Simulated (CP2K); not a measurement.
# C2HF5O ((difluoromethoxy)(trifluoro)methane), step by step

We compute a structure relaxation (RM1), then a short trajectory (RM1) of C2HF5O ((difluoromethoxy)(trifluoro)methane). 

The calculation is run with CP2K 2026.2.

3 further runs of the same task are left out: 1 that didn't finish, 2 set aside as unsound or not needed.

## (1) The molecule

C2HF5O: 9 atoms, total charge 0, spin state singlet. SMILES: `FC(F)OC(F)(F)F`. The shape comes from a force field and isn't a relaxed structure. This is one conformer, not always the lowest. The run starts from this shape.

Bond lengths: F1–C2 1.395 Å, C2–F3 1.357 Å, C2–O4 1.426 Å, O4–C5 1.390 Å, C5–F6 1.366 Å, C5–F7 1.339 Å, C5–F8 1.320 Å, C2–H9 1.114 Å. Some angles: F1–C2–F3 105.8°, F1–C2–O4 105.3°, F3–C2–O4 107.3°, C2–O4–C5 106.5°, O4–C5–F6 109.7°, O4–C5–F7 108.8°, O4–C5–F8 114.2°, F6–C5–F7 107.4°, F6–C5–F8 107.1°, F7–C5–F8 109.4°.

## (2) A geometry optimisation at RM1 (run 1)

Input file gas.inp:

```
&GLOBAL
   PROJECT gas
   RUN_TYPE GEO_OPT
   PRINT_LEVEL LOW
&END GLOBAL

&FORCE_EVAL
   METHOD QS
   &DFT
      CHARGE 0
      MULTIPLICITY 1
      &QS
         METHOD RM1
         EPS_DEFAULT 1.0E-10
         &SE
            &COULOMB
               CUTOFF [angstrom] 50
               RC_RANGE [angstrom] 0
            &END COULOMB
            &EXCHANGE
               CUTOFF [angstrom] 50
               RC_RANGE [angstrom] 0
            &END EXCHANGE
         &END SE
      &END QS
      &POISSON
         PERIODIC NONE
         POISSON_SOLVER ANALYTIC
      &END POISSON
      &SCF
         SCF_GUESS ATOMIC
         EPS_SCF 1.0E-07
         MAX_SCF 100
         ADDED_MOS 2
         &DIAGONALIZATION
            ALGORITHM STANDARD
         &END DIAGONALIZATION
         &MIXING
            METHOD DIRECT_P_MIXING
            ALPHA 0.4
         &END MIXING
      &END SCF
      &PRINT
         &MOMENTS
            PERIODIC F
            REFERENCE COM
            MAX_MOMENT 1
         &END MOMENTS
         &MULLIKEN OFF
         &END MULLIKEN
         &HIRSHFELD OFF
         &END HIRSHFELD
      &END PRINT
   &END DFT
   &SUBSYS
      &CELL
         ABC [angstrom] 12.2 13.8 13.3
         PERIODIC NONE
      &END CELL
      &COORD
         F      0.988400    -0.788700     1.442800
         C     -0.107300    -0.946200     0.593200
         F     -0.310200    -2.283900     0.494700
         O      0.336400    -0.488600    -0.682700
         C      0.082600     0.877600    -0.723200
         F      0.786600     1.507200     0.264300
         F      0.513100     1.362500    -1.894900
         F     -1.187800     1.196300    -0.557500
         H     -1.013300    -0.482500     1.046200
      &END COORD
      &TOPOLOGY
         &CENTER_COORDINATES
         &END CENTER_COORDINATES
      &END TOPOLOGY
   &END SUBSYS
&END FORCE_EVAL

&MOTION
   &GEO_OPT
      OPTIMIZER BFGS
      MAX_ITER 100
      MAX_FORCE 4.5E-04
      RMS_FORCE 3.0E-04
   &END GEO_OPT
   &PRINT
      &TRAJECTORY
         &EACH
            GEO_OPT 1
         &END EACH
      &END TRAJECTORY
      &FORCES ON
         &EACH
            GEO_OPT 1
         &END EACH
      &END FORCES
      &RESTART OFF
      &END RESTART
      &RESTART_HISTORY OFF
      &END RESTART_HISTORY
   &END PRINT
&END MOTION
```

Launch:

```sh
$ OMP_NUM_THREADS=1 cp2k.psmp -i gas.inp -o gas.out
```

The log of the run:

```text
CP2K| version string:                                       CP2K version 2026.2
 CP2K| Input file name                                                   gas.inp

 GLOBAL| Basis set file name                                           BASIS_SET
 GLOBAL| Potential file name                                           POTENTIAL
 GLOBAL| Coordinate file name                                      __STD_INPUT__
 GLOBAL| Method name                                                        CP2K
 GLOBAL| Project name                                                        gas
 GLOBAL| Run type                                                        GEO_OPT
 GLOBAL| FFT library                                                       FFTW3
 GLOBAL| Diagonalization library                                       ScaLAPACK
 GLOBAL| Global print level                                                  LOW
 GLOBAL| Total number of message passing processes                             1
 GLOBAL| Number of threads for this process                                    1
 GLOBAL| CPU model name                          AMD EPYC 7R43 64-Core Processor

 GENERATE|  Preliminary Number of Bonds generated:                             0
 GENERATE|  Achieved consistency in connectivity generation.

                                   2008 - 2015

 SEMIEMPIRICAL|                             Coulomb Integral cutoff/taper values
 SEMIEMPIRICAL| Cutoff [a.u.]                                             94.486
 SEMIEMPIRICAL| Taper  [a.u.]                                             94.486
 SEMIEMPIRICAL| Range  [a.u.]                                              0.000

 SEMIEMPIRICAL|                            Exchange Integral cutoff/taper values
 SEMIEMPIRICAL| Cutoff [a.u.]                                             94.486
 SEMIEMPIRICAL| Taper  [a.u.]                                             94.486
 SEMIEMPIRICAL| Range  [a.u.]                                              0.000

 TOTAL NUMBERS AND MAXIMUM NUMBERS

  Total number of            - Atomic kinds:                                   4
                             - Atoms:                                          9
                             - Shell sets:                                    17
                             - Shells:                                        17
                             - Primitive Cartesian functions:                102
                             - Cartesian basis functions:                     33
                             - Spherical basis functions:                     33

  Maximum angular momentum of the orbital basis functions:                     1

 SCF PARAMETERS         Density guess:                                    ATOMIC
                        --------------------------------------------------------
                        max_scf:                                             100
                        max_scf_history:                                       0
                        max_diis:                                              4
                        --------------------------------------------------------
                        eps_scf:                                        1.00E-07
                        eps_scf_history:                                0.00E+00
                        eps_diis:                                       1.00E-01
                        eps_eigval:                                     1.00E-05
                        --------------------------------------------------------
                        level_shift [a.u.]:                             0.000000
                        added MOs                                         2    0
                        --------------------------------------------------------
                        Mixing method:                           DIRECT_P_MIXING
                        --------------------------------------------------------
                        No outer SCF

 BFGS| Use rational function optimization for step estimation:                NO
 BFGS| Use model Hessian for initial guess:                                  YES
 BFGS| Restart Hessian:                                                       NO
 BFGS| Trust radius:                                                       0.472

 *******************************************************************************
 ***                     STARTING GEOMETRY OPTIMIZATION                      ***
 ***                                   BFGS                                  ***
 *******************************************************************************

 Extrapolation method: initial_guess

 Number of electrons:                                                         50
 Number of occupied orbitals:                                                 25
 Number of molecular orbitals:                                                27

 Number of orbital functions:                                                 33
 Number of independent orbital functions:                                     33

 SCF WAVEFUNCTION OPTIMIZATION

[... 22 lines left out ...]
  *** SCF run converged in    19 steps ***
[... 11 lines left out ...]
 SE_DIPOLE| Dipole type                                             non-periodic
[... 2 lines left out ...]
 SE_DIPOLE| Derivative [a.u.]       0.00000000       0.00000000       0.00000000
[... 43 lines left out ...]
  *** SCF run converged in    14 steps ***
[... 11 lines left out ...]
 SE_DIPOLE| Dipole type                                             non-periodic
[... 2 lines left out ...]
 SE_DIPOLE| Derivative [a.u.]       0.00000000       0.00000000       0.00000000
[... 17 lines left out ...]
 OPT| Maximum step size is converged                                          NO
[... 6 lines left out ...]
 OPT| Convergence limit for maximum gradient                        0.0004500000
[... 4 lines left out ...]
 OPT| RMS gradient is converged                                               NO
[... 42 lines left out ...]
  Total energy [eV]:                                        -3020.40632274152404
[... 5 lines left out ...]
 SE_DIPOLE| Moment [a.u.]           0.65999964      -0.20549054      -0.46022108
[... 8 lines left out ...]
 OPT| Total energy [hartree]                                     -110.9978948025
[... 13 lines left out ...]
 OPT| Convergence limit for RMS step size                           0.0015000000
[... 4 lines left out ...]
 OPT| Maximum gradient is converged                                           NO
[... 22 lines left out ...]
  Step     Update method      Time    Convergence         Total energy    Change
[... 25 lines left out ...]
  Heat of formation [kcal/mol]:                              -322.19546026704148
[... 3 lines left out ...]
 SE_DIPOLE| Moment [Debye]          1.75086983      -0.43032514      -1.19598193
[... 17 lines left out ...]
 OPT| Convergence limit for maximum step size                       0.0030000000
[... 4 lines left out ...]
 OPT| RMS step size is converged                                              NO
[... 6 lines left out ...]
 OPT| Convergence limit for RMS gradient                            0.0003000000
[... 33 lines left out ...]
  *** SCF run converged in    11 steps ***
[... 11 lines left out ...]
 SE_DIPOLE| Dipole type                                             non-periodic
[... 2 lines left out ...]
 SE_DIPOLE| Derivative [a.u.]       0.00000000       0.00000000       0.00000000
[... 17 lines left out ...]
 OPT| Maximum step size is converged                                          NO
[... 6 lines left out ...]
 OPT| Convergence limit for maximum gradient                        0.0004500000
[... 4 lines left out ...]
 OPT| RMS gradient is converged                                               NO
[... 41 lines left out ...]
  Total energy [eV]:                                        -3020.46151500217320
[... 5 lines left out ...]
 SE_DIPOLE| Moment [a.u.]           0.70692964      -0.16582670      -0.49872339
[... 8 lines left out ...]
 OPT| Total energy [hartree]                                     -110.9999230809
[... 13 lines left out ...]
 OPT| Convergence limit for RMS step size                           0.0015000000
[... 4 lines left out ...]
 OPT| Maximum gradient is converged                                           NO
[... 22 lines left out ...]
  Step     Update method      Time    Convergence         Total energy    Change
[... 24 lines left out ...]
  Heat of formation [kcal/mol]:                              -322.59487521099300
[... 3 lines left out ...]
 SE_DIPOLE| Moment [Debye]          1.81245594      -0.43442434      -1.27120621
[... 17 lines left out ...]
 OPT| Convergence limit for maximum step size                       0.0030000000
[... 4 lines left out ...]
 OPT| RMS step size is converged                                              NO
[... 6 lines left out ...]
 OPT| Convergence limit for RMS gradient                            0.0003000000
[... 34 lines left out ...]
  *** SCF run converged in    12 steps ***
[... 11 lines left out ...]
 SE_DIPOLE| Dipole type                                             non-periodic
[... 2 lines left out ...]
 SE_DIPOLE| Derivative [a.u.]       0.00000000       0.00000000       0.00000000
[... 17 lines left out ...]
 OPT| Maximum step size is converged                                          NO
[... 6 lines left out ...]
 OPT| Convergence limit for maximum gradient                        0.0004500000
[... 4 lines left out ...]
 OPT| RMS gradient is converged                                              YES
[... 38 lines left out ...]
  Total energy [eV]:                                        -3020.46222572999659
[... 1 line left out ...]
  Atomic reference energy [eV]:                              3006.47303224842062
  Heat of formation [kcal/mol]:                              -322.59849097098919

 SE_DIPOLE| Dipole type                                             non-periodic
 SE_DIPOLE| Moment [a.u.]           0.70802186      -0.17165220      -0.50146836
 SE_DIPOLE| Moment [Debye]          1.79961189      -0.43629632      -1.27460530
 SE_DIPOLE| Derivative [a.u.]       0.00000000       0.00000000       0.00000000

 ENERGY| Total FORCE_EVAL ( QS ) energy [hartree]           -110.999949199652718

 OPT| **************************************************************************
 OPT| Step number                                                              8
 OPT| Optimization method                                                   BFGS
 OPT| Total energy [hartree]                                     -110.9999491997
 OPT| Effective energy change [hartree]                            -0.0000019618
 OPT| Predicted energy change [hartree]                            -0.0000012804
 OPT| Scaling factor                                                0.0000000000
 OPT| Step size                                                     0.0019558015
 OPT| Trust radius                                                  0.4724315332
 OPT| Decrease in energy                                                     YES
 OPT| Used time [s]                                                        0.032
 OPT|
 OPT| Maximum step size                                             0.0019558015
 OPT| Convergence limit for maximum step size                       0.0030000000
 OPT| Maximum step size is converged                                         YES
 OPT|
 OPT| RMS step size                                                 0.0007968349
 OPT| Convergence limit for RMS step size                           0.0015000000
 OPT| RMS step size is converged                                             YES
 OPT|
 OPT| Maximum gradient                                              0.0002076702
 OPT| Convergence limit for maximum gradient                        0.0004500000
 OPT| Maximum gradient is converged                                          YES
 OPT|
 OPT| RMS gradient                                                  0.0000891402
 OPT| Convergence limit for RMS gradient                            0.0003000000
 OPT| RMS gradient is converged                                              YES
 OPT| **************************************************************************
 OPT| Estimated peak process memory after this step [MiB]                    188

 *******************************************************************************
 ***                    GEOMETRY OPTIMIZATION COMPLETED                      ***
 *******************************************************************************

 write_final_structure: Optimization converged, writing XYZ file gladly:
  gas-FINAL-1_8.xyz

 write_final_structure: Optimization converged, writing CIF file gladly:
  gas-FINAL-1_8.cif

 write_final_structure: Done!

                    Reevaluating energy at the minimum

 Extrapolation method: ASPC

 Number of electrons:                                                         50
 Number of occupied orbitals:                                                 25
 Number of molecular orbitals:                                                27

 Number of orbital functions:                                                 33
 Number of independent orbital functions:                                     33

 SCF WAVEFUNCTION OPTIMIZATION

  Step     Update method      Time    Convergence         Total energy    Change
  ------------------------------------------------------------------------------
     1 P_Mix/Diag. 0.40E+00    0.0     0.00165227      -110.9999168575 -1.11E+02
     2 P_Mix/Diag. 0.40E+00    0.0     0.00130181      -110.9999258765 -9.02E-06
     3 DIIS/Diag.  0.19E-03    0.0     0.00184484      -110.9999327772 -6.90E-06
     4 DIIS/Diag.  0.79E-04    0.0     0.00015394      -110.9999489952 -1.62E-05
     5 DIIS/Diag.  0.13E-03    0.0     0.00010169      -110.9999486699  3.25E-07
     6 DIIS/Diag.  0.96E-04    0.0     0.00029620      -110.9999489049 -2.35E-07
     7 DIIS/Diag.  0.94E-06    0.0     0.00000286      -110.9999491996 -2.95E-07
     8 DIIS/Diag.  0.27E-06    0.0     0.00000068      -110.9999491997 -2.16E-11
     9 DIIS/Diag.  0.11E-06    0.0     0.00000014      -110.9999491997 -1.65E-12
    10 DIIS/Diag.  0.86E-07    0.0     0.00000007      -110.9999491997 -5.68E-14

  *** SCF run converged in    10 steps ***

  Core-core repulsion energy [eV]:                           6254.69395855220046
  Core Hamiltonian energy [eV]:                             -5107.94164997149619
  Two-electron integral energy [eV]:                        -8334.42906862140808
  Electronic energy [eV]:                                   -9275.15618428220114

  Total energy [eV]:                                        -3020.46222573000023

  Atomic reference energy [eV]:                              3006.47303224842062
  Heat of formation [kcal/mol]:                              -322.59849097107838

 SE_DIPOLE| Dipole type                                             non-periodic
 SE_DIPOLE| Moment [a.u.]           0.70802219      -0.17165214      -0.50146815
 SE_DIPOLE| Moment [Debye]          1.79961274      -0.43629617      -1.27460477
 SE_DIPOLE| Derivative [a.u.]       0.00000000       0.00000000       0.00000000

 ENERGY| Total FORCE_EVAL ( QS ) energy [hartree]           -110.999949199652775

 MEMORY| Estimated peak process memory [MiB]                                 188

 -------------------------------------------------------------------------------
 -                                                                             -
 -                                T I M I N G                                  -
 -                                                                             -
 -------------------------------------------------------------------------------
 SUBROUTINE                       CALLS  ASD         SELF TIME        TOTAL TIME
                                MAXIMUM       AVERAGE  MAXIMUM  AVERAGE  MAXIMUM
 CP2K                                 1  1.0    0.006    0.006    0.455    0.455
 cp_geo_opt                           1  2.0    0.000    0.000    0.439    0.439
 geoopt_bfgs                          1  3.0    0.003    0.003    0.439    0.439
 cp_eval_at                          10  4.0    0.002    0.002    0.423    0.423
 qs_forces                            9  5.0    0.001    0.001    0.393    0.393
 qs_energies                         10  5.9    0.001    0.001    0.388    0.388
 scf_env_do_scf                      10  6.9    0.000    0.000    0.353    0.353
 scf_env_do_scf_inner_loop          128  7.9    0.007    0.007    0.352    0.352
 qs_scf_new_mos                     128  8.9    0.001    0.001    0.258    0.258
 calculate_dm_sparse                137  9.9    0.001    0.001    0.151    0.151
 cp_dbcsr_plus_fm_fm_t              137 10.9    0.002    0.002    0.149    0.149
 dbcsr_multiply_generic             137 11.9    0.005    0.005    0.113    0.113
 rebuild_ks_matrix                  137  9.7    0.000    0.000    0.084    0.084
 build_se_fock_matrix               137 10.7    0.002    0.002    0.083    0.083
 qs_ks_update_qs_env                128  8.9    0.001    0.001    0.072    0.072
 -------------------------------------------------------------------------------

 -------------------------------------------------------------------------------
```

Wall time 1.8 s (1 thread of AMD EPYC 7R43 (Zen 3), shared host); peak memory 0.18 GiB.

Steps, from the record of the run:

```tsv
step	energy from the first frame kept (eV)	largest force (eV/Å)
1	0.0000	0.8443
2	-0.0636	1.1708
3	-0.1021	0.4248
4	-0.1144	0.2957
5	-0.1188	0.1140
6	-0.1194	0.0424
7	-0.1195	0.0272
8	-0.1195	0.0111
9	-0.1195	0.0111
```

After the run. Bond lengths: F1–C2 1.339 Å, C2–F3 1.336 Å, C2–O4 1.419 Å, O4–C5 1.384 Å, C5–F6 1.331 Å, C5–F7 1.326 Å, C5–F8 1.333 Å, C2–H9 1.130 Å. Some angles: F1–C2–F3 105.6°, F1–C2–O4 105.3°, F3–C2–O4 102.4°, C2–O4–C5 117.7°, O4–C5–F6 112.2°, O4–C5–F7 107.4°, O4–C5–F8 110.9°, F6–C5–F7 109.3°, F6–C5–F8 108.0°, F7–C5–F8 108.9°.

[end of part 1 of 2]
